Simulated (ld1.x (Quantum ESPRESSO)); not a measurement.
**Probing ld1.x with odd inputs (Cm, ultrasoft)**

A potential is built and tested first. Its input is then changed in one place at a time, on purpose and often against sense, to learn how the program reacts.

The numbers are computed with ld1.x (Quantum ESPRESSO) 7.5 (LDA (PZ), scalar-relativistic, spin-unpolarised reference atom).

8 further runs of the same task are left out: 5 that didn't finish, 3 set aside as unsound or not needed.

## Step 1: Settings

The settings as typed:

```
element                 : curium (Cm, Z = 96)
type                    : ultrasoft
frozen core             : [Xe] 4f14
valence charge          : 28
reference configuration : 5d10 5f7 6s2 6p6 6d1 7s2 7p0
partial waves           : 6s (bound): rcut 1.80, rcutus 2.00 bohr; 7s (bound): rcut 1.80, rcutus 2.00 bohr; 6p (bound): rcut 2.70, rcutus 2.95 bohr; 7p (bound, empty): rcut 2.70, rcutus 2.95 bohr; 5d (bound): rcut 1.05, rcutus 1.20 bohr; 6d (bound): rcut 1.05, rcutus 1.20 bohr; 5f (bound): rcut 1.05, rcutus 1.30 bohr; 5f channel at 2.4 Ry: rcut 1.05, rcutus 1.30 bohr
local potential         : all-electron potential smoothed inside 1.75 bohr (lloc = -1)
core correction         : not asked for
augmentation charge     : PSQ, radius 0.80 bohr
```

The nodes and maxima of the atom's own shells, from an earlier all-electron run, set the scale for the radii.

All-electron outer shells of the reference configuration (LDA (PZ), scalar-relativistic, ld1.x):

```json
{"shell": "5s", "level (eV)": "-374.46", "outermost node (bohr)": "0.35", "outermost maximum (bohr)": "0.58"}
{"shell": "5p", "level (eV)": "-247.42", "outermost node (bohr)": "0.38", "outermost maximum (bohr)": "0.65"}
{"shell": "5d", "level (eV)": "-121.03", "outermost node (bohr)": "0.40", "outermost maximum (bohr)": "0.73"}
{"shell": "6s", "level (eV)": "-56.28", "outermost node (bohr)": "0.71", "outermost maximum (bohr)": "1.23"}
{"shell": "6p", "level (eV)": "-26.10", "outermost node (bohr)": "0.82", "outermost maximum (bohr)": "1.49"}
{"shell": "5f", "level (eV)": "-6.92", "outermost node (bohr)": "0.40", "outermost maximum (bohr)": "0.91"}
{"shell": "7s", "level (eV)": "-4.71", "outermost node (bohr)": "1.60", "outermost maximum (bohr)": "3.23"}
{"shell": "6d", "level (eV)": "-2.18", "outermost node (bohr)": "0.98", "outermost maximum (bohr)": "2.25"}
{"shell": "7p", "level (eV)": "-1.18", "outermost node (bohr)": "2.06", "outermost maximum (bohr)": "4.76"}
```

## Step 2: The unchanged input

Contents of Cm.in:

```
 &input
   title='Cm', zed=96., rel=1, dft='PZ', iswitch=3,
   config='[Rn] 5f7 6d1 7s2 7p0',
   nld=4, rlderiv=3.20, eminld=-11.0, emaxld=5.0, deld=0.04
 /
 &inputp
   pseudotype=3, tm=.true., lloc=-1, rcloc=1.75,
   nlcc=.false.,
   which_augfun='PSQ', rmatch_augfun=0.80,
   file_pseudopw='Cm.UPF', file_wfcaegen='ae.wfc', file_wfcncgen='nc.wfc', file_beta='beta', file_chi='chi', file_wfcusgen='us.wfc'
 /
8
6S  1  0   2.00   0.00  1.80  2.00  0.0
7S  2  0   2.00   0.00  1.80  2.00  0.0
6P  2  1   6.00   0.00  2.70  2.95  0.0
7P  3  1   0.00   0.00  2.70  2.95  0.0
5D  3  2  10.00   0.00  1.05  1.20  0.0
6D  4  2   1.00   0.00  1.05  1.20  0.0
5F  4  3   7.00   0.00  1.05  1.30  0.0
5F  4  3   0.00   2.40  1.05  1.30  0.0
 &test
   configts(1)='5d10 5f7 6s2 6p6 6d1 7s2 7p0'
 /
```

Started as:

```console
$ ld1.x < Cm.in > Cm.out
```

The output, Cm.out (without the banner and most projector matrices):

```text
     Program LD1 v.7.5
     --------------------------- All-electron run ----------------------------

     Cm
     scalar relativistic calculation

     atomic number is 96.00
     dft =PZ   lsd =0 sic =0 latt =0  beta=0.20 tr2=1.0E-14
     Exchange-correlation= PZ
                           (   1   1   0   0   0   0   0)
     mesh =1295 r(mesh) = 100.54967 a.u. xmin = -7.00 dx = 0.01250
     1 Ry =  13.60569312 eV, c = 137.03599908

     n l     nl                  e(Ry)          e(Ha)          e(eV)
     1 0     1S 1( 2.00)     -9473.3320     -4736.6660   -128891.2485
     2 0     2S 1( 2.00)     -1800.9682      -900.4841    -24503.4205
     2 1     2P 1( 6.00)     -1471.4568      -735.7284    -20020.1894
     3 0     3S 1( 2.00)      -461.1014      -230.5507     -6273.6037
     3 1     3P 1( 6.00)      -370.6581      -185.3291     -5043.0610
     4 0     4S 1( 2.00)      -120.5533       -60.2767     -1640.2112
     4 1     4P 1( 6.00)       -91.0864       -45.5432     -1239.2941
     3 2     3D 1(10.00)      -297.6779      -148.8389     -4050.1138
     5 0     5S 1( 2.00)       -27.5225       -13.7613      -374.4630
     5 1     5P 1( 6.00)       -18.1852        -9.0926      -247.4218
     4 2     4D 1(10.00)       -63.3572       -31.6786      -862.0185
     6 0     6S 1( 2.00)        -4.1362        -2.0681       -56.2756
     5 2     5D 1(10.00)        -8.8954        -4.4477      -121.0281
     4 3     4F 1(14.00)       -34.5929       -17.2965      -470.6605
     6 1     6P 1( 6.00)        -1.9182        -0.9591       -26.0987
     5 3     5F 1( 7.00)        -0.5085        -0.2542        -6.9180
     6 2     6D 1( 1.00)        -0.1603        -0.0801        -2.1803
     7 0     7S 1( 2.00)        -0.3462        -0.1731        -4.7106
     7 1     7P 1( 0.00)        -0.0870        -0.0435        -1.1835

     final scf error:  4.8E-15 reached in  37 iterations

     Etot =  -62420.767142 Ry,  -31210.383571 Ha, -849277.802242 eV

     Ekin =   74968.298155 Ry,   37484.149077 Ha, 1019995.658647 eV
     Encl = -159461.817523 Ry,  -79730.908761 Ha,-2169588.554048 eV
     Eh   =   23062.554227 Ry,   11531.277113 Ha,  313782.035438 eV
     Exc  =    -989.802001 Ry,    -494.901001 Ha,  -13466.942280 eV

     normalization and overlap integrals

     s(1S/1S) =  1.000000  <r> =   0.0128  <r2> =    0.0002  r(max) =   0.0075
     s(2S/2S) =  1.000000  <r> =   0.0537  <r2> =    0.0034  r(max) =   0.0450
     s(2P/2P) =  1.000000  <r> =   0.0507  <r2> =    0.0032  r(max) =   0.0392
     s(3S/3S) =  1.000000  <r> =   0.1386  <r2> =    0.0220  r(max) =   0.1285
     s(3P/3P) =  1.000000  <r> =   0.1439  <r2> =    0.0241  r(max) =   0.1318
     s(4S/4S) =  1.000000  <r> =   0.2988  <r2> =    0.1007  r(max) =   0.2860
     s(4P/4P) =  1.000000  <r> =   0.3240  <r2> =    0.1191  r(max) =   0.3082
     s(3D/3D) =  1.000000  <r> =   0.1312  <r2> =    0.0201  r(max) =   0.1079
     s(5S/5S) =  1.000000  <r> =   0.6123  <r2> =    0.4191  r(max) =   0.5831
     s(5P/5P) =  1.000000  <r> =   0.6921  <r2> =    0.5375  r(max) =   0.6526
     s(4D/4D) =  1.000000  <r> =   0.3353  <r2> =    0.1292  r(max) =   0.3082
     s(6S/6S) =  1.000000  <r> =   1.3421  <r2> =    2.0131  r(max) =   1.2345
     s(5D/5D) =  1.000000  <r> =   0.8044  <r2> =    0.7346  r(max) =   0.7303
     s(4F/4F) =  1.000000  <r> =   0.3276  <r2> =    0.1250  r(max) =   0.2653
     s(6P/6P) =  1.000000  <r> =   1.6829  <r2> =    3.1950  r(max) =   1.4891
     s(5F/5F) =  1.000000  <r> =   1.2318  <r2> =    1.8805  r(max) =   0.9145
     s(6D/6D) =  1.000000  <r> =   3.1701  <r2> =   12.2565  r(max) =   2.2494
     s(7S/7S) =  1.000000  <r> =   3.7907  <r2> =   16.2886  r(max) =   3.2322
     s(7P/7P) =  1.000000  <r> =   5.8255  <r2> =   39.0976  r(max) =   4.7619

     ------------------------ End of All-electron run ------------------------

     --------------------- Generating US pseudopotential ---------------------

      Generating local potential from pseudized AE potential:
      Matching radius rcloc =   1.7500

      Local pseudo, rcloc= 1.752 Estimated cut-off energy=     8.21 Ry
      Wfc-us  6S rcutus= 1.985  Estimated cut-off energy=    13.86 Ry
      Wfc-us  7S rcutus= 1.985  Estimated cut-off energy=    27.08 Ry
      Wfc-us  6P rcutus= 2.961  Estimated cut-off energy=     9.99 Ry
      Wfc-us  7P rcutus= 2.961  Estimated cut-off energy=    18.64 Ry
      Wfc-us  5D rcutus= 1.204  Estimated cut-off energy=    84.31 Ry
      Wfc-us  6D rcutus= 1.204  Estimated cut-off energy=   145.06 Ry
      Wfc-us  5F rcutus= 1.298  Estimated cut-off energy=    93.08 Ry
      Wfc-us  5F rcutus= 1.298  Estimated cut-off energy=   112.60 Ry

     Q pseudized with Bessel functions
     Expected ecutrho=     819.3469 due to l1=  3   l2=  3

     ------------------- End of pseudopotential generation -------------------

     [... the all-electron block is printed once more ...]


     Computing logarithmic derivative in   3.21209
     Computing logarithmic derivative in   3.21209
     Computing the partial wave expansion
     R is outside the sphere for l=    0 j= 0.00
     R is outside the sphere for l=    0 j= 0.00
     R is outside the sphere for l=    1 j= 0.00
     R is outside the sphere for l=    1 j= 0.00
     R is outside the sphere for l=    2 j= 0.00
     R is outside the sphere for l=    2 j= 0.00
     R is outside the sphere for l=    3 j= 0.00
     R is outside the sphere for l=    3 j= 0.00

     ---------------------- Testing the pseudopotential ----------------------

     Cm
     scalar relativistic calculation

     atomic number is 96.00   valence charge is 28.00
     dft =PZ   lsd =0 sic =0 latt =0  beta=0.20 tr2=1.0E-14
     mesh =1295 r(mesh) = 100.54967 xmin = -7.00 dx = 0.01250

     n l     nl             e AE (Ry)        e PS (Ry)    De AE-PS (Ry)
     3 2     5D   1(10.00)       -8.89540       -8.89524       -0.00017
     4 3     5F   1( 7.00)       -0.50846       -0.50836       -0.00011
     1 0     6S   1( 2.00)       -4.13618       -4.13609       -0.00009
     2 1     6P   1( 6.00)       -1.91822       -1.91815       -0.00007
     4 2     6D   1( 1.00)       -0.16025       -0.16022       -0.00003
     2 0     7S   1( 2.00)       -0.34622       -0.34621       -0.00001
     3 1     7P   1( 0.00)       -0.08698       -0.08702        0.00003

     eps = 8.5E-17  iter = 24

     Etot =  -62420.767142 Ry,  -31210.383571 Ha, -849277.802242 eV
     Etotps =  -635.706308 Ry,    -317.853154 Ha,   -8649.224949 eV

     Ekin =     230.289326 Ry,     115.144663 Ha,    3133.245900 eV
     Encl =   -1283.755406 Ry,    -641.877703 Ha,  -17466.382101 eV
     Ehrt =     536.412700 Ry,     268.206350 Ha,    7298.266580 eV
     Ecxc =     -43.968538 Ry,     -21.984269 Ha,    -598.222438 eV
     Epseu=     -74.684390 Ry,     -37.342195 Ha,   -1016.132890 eV

     ---------------------- End of pseudopotential test ----------------------
```

It took 5.3 s on 1 thread, shared host. This counts the later configuration tests of the new file too.

All-electron and pseudo partial waves u(r) = r·R(r), from the program's wave files:

```csv
r (bohr),5f AE,5f PS
0.148,-0.3877,0.0035
0.295,-0.3754,0.0482
0.443,0.1657,0.1955
0.590,0.6338,0.4479
0.738,0.8876,0.7243
0.885,0.9687,0.9067
1.033,0.9494,0.9450
1.180,0.8807,0.8822
1.328,0.7920,0.7920
1.475,0.7005,0.7005
1.623,0.6129,0.6129
1.770,0.5337,0.5337
1.918,0.4631,0.4631
2.065,0.4017,0.4017
2.213,0.3482,0.3482
2.360,0.3022,0.3022
2.508,0.2624,0.2624
2.655,0.2284,0.2284
2.802,0.1992,0.1992
2.950,0.1738,0.1738
3.098,0.1519,0.1519
3.245,0.1331,0.1331
3.393,0.1166,0.1166
3.540,0.1025,0.1025
3.688,0.0901,0.0901
3.835,0.0794,0.0794
```

## Step 3: Configuration tests

Contents of Cm.test.in:

```
 &input
   title='Cm', zed=96., rel=1, dft='PZ', iswitch=2,
   config='[Rn] 5f7 6d1 7s2 7p0'
 /
 &test
   file_pseudo='Cm.UPF', nconf=10,
   configts(1)='5d10 5f7 6s2 6p6 6d1 7s2 7p0',
   configts(2)='5d10 5f7 6s2 6p6 6d1 7s1 7p0',
   configts(3)='5d10 5f7 6s2 6p6 6d1 7s0 7p0',
   configts(4)='5d10 5f7 6s2 6p6 6d0 7s0 7p0',
   configts(5)='5d10 5f6 6s2 6p6 6d2 7s2 7p0',
   configts(6)='5d10 5f7 6s2 6p6 6d1 7s0 7p1',
   configts(7)='5d10 5f8 6s2 6p6 6d0 7s1 7p0',
   configts(8)='5d10 5f7 6s2 6p6 6d1.5 7s1.5 7p0',
   configts(9)='5d10 5f7 6s2 6p6 6d1 7s2 7p0', lsdts(9)=1,
   configts(10)='5d10 5f7 6s2 6p6 6d1 7s1 7p0', lsdts(10)=1
 /
```

Started as:

```console
$ ld1.x < Cm.test.in > Cm.test.out
```

Cm.test.out, the pseudopotential blocks, each with the warnings that came before it, shortened:

```text
     ---------------------- Testing the pseudopotential ----------------------

     Cm
     scalar relativistic calculation

     atomic number is 96.00   valence charge is 28.00
     dft =PZ   lsd =0 sic =0 latt =0  beta=0.20 tr2=1.0E-14
     mesh =1295 r(mesh) = 100.54967 xmin = -7.00 dx = 0.01250

     n l     nl             e AE (Ry)        e PS (Ry)    De AE-PS (Ry)
     3 2     5D   1(10.00)       -8.89540       -8.89524       -0.00017
     4 3     5F   1( 7.00)       -0.50846       -0.50836       -0.00011
     1 0     6S   1( 2.00)       -4.13618       -4.13609       -0.00009
     2 1     6P   1( 6.00)       -1.91822       -1.91815       -0.00007
     4 2     6D   1( 1.00)       -0.16025       -0.16022       -0.00003
     2 0     7S   1( 2.00)       -0.34622       -0.34621       -0.00001
     3 1     7P   1( 0.00)       -0.08698       -0.08702        0.00003

     eps = 2.2E-16  iter = 24

     Etot =  -62420.767142 Ry,  -31210.383571 Ha, -849277.802241 eV
     Etotps =  -635.706308 Ry,    -317.853154 Ha,   -8649.224949 eV

     Ekin =     230.289326 Ry,     115.144663 Ha,    3133.245900 eV
     Encl =   -1283.755406 Ry,    -641.877703 Ha,  -17466.382101 eV
     Ehrt =     536.412700 Ry,     268.206350 Ha,    7298.266580 eV
     Ecxc =     -43.968538 Ry,     -21.984269 Ha,    -598.222438 eV
     Epseu=     -74.684390 Ry,     -37.342195 Ha,   -1016.132890 eV

     ---------------------- End of pseudopotential test ----------------------

     Warning: n=3, l=1 expected 1 nodes, found 2
     ---------------------- Testing the pseudopotential ----------------------

     Cm
     [...]
     n l     nl             e AE (Ry)        e PS (Ry)    De AE-PS (Ry)
     3 2     5D   1(10.00)       -9.37355       -9.43298        0.05943  !
     4 3     5F   1( 7.00)       -0.98611       -1.02575        0.03964  !
     1 0     6S   1( 2.00)       -4.61539       -4.63440        0.01901  !
     2 1     6P   1( 6.00)       -2.39601       -2.39460       -0.00141
     4 2     6D   1( 1.00)       -0.59509       -0.59842        0.00333
     2 0     7S   1( 1.00)       -0.74886       -0.74968        0.00082
     3 1     7P   1( 0.00)       -0.41379       -0.41379        0.00000

     eps = 5.3E-15  iter = 21

     Etot =  -62420.224297 Ry,  -31210.112148 Ha, -849270.416449 eV
     Etotps =  -635.151331 Ry,    -317.575666 Ha,   -8641.674097 eV
     dEtot_ae =       0.542846 Ry
     dEtot_ps =       0.554977 Ry,   Delta E=      -0.012132 Ry

     [...]
     ---------------------- End of pseudopotential test ----------------------
```

8 tests gave no usable energy difference (5d10 5f7 6s2 6p6 6d1 7s0 7p0; 5d10 5f7 6s2 6p6 6d0 7s0 7p0; 5d10 5f6 6s2 6p6 6d2 7s2 7p0; 5d10 5f7 6s2 6p6 6d1 7s0 7p1; others); the test run stopped with "negative rho".

The tests as a table, with energies relative to 5d10 5f7 6s2 6p6 6d1 7s2 7p0. A star marks tests that logged a warning. The frozen-core shift comes from a second all-electron run, not shown, with the core orbitals held at their reference shape; it is that run's ΔE less the relaxed one.

```csv
valence configuration,charge,ΔE all-electron (eV),error AE − PS (meV),frozen-core shift (meV)
5d10 5f7 6s2 6p6 6d1 7s1 7p0 *,+1,7.386,-165,+4.3
```

(Continued in part 2 of 2.)
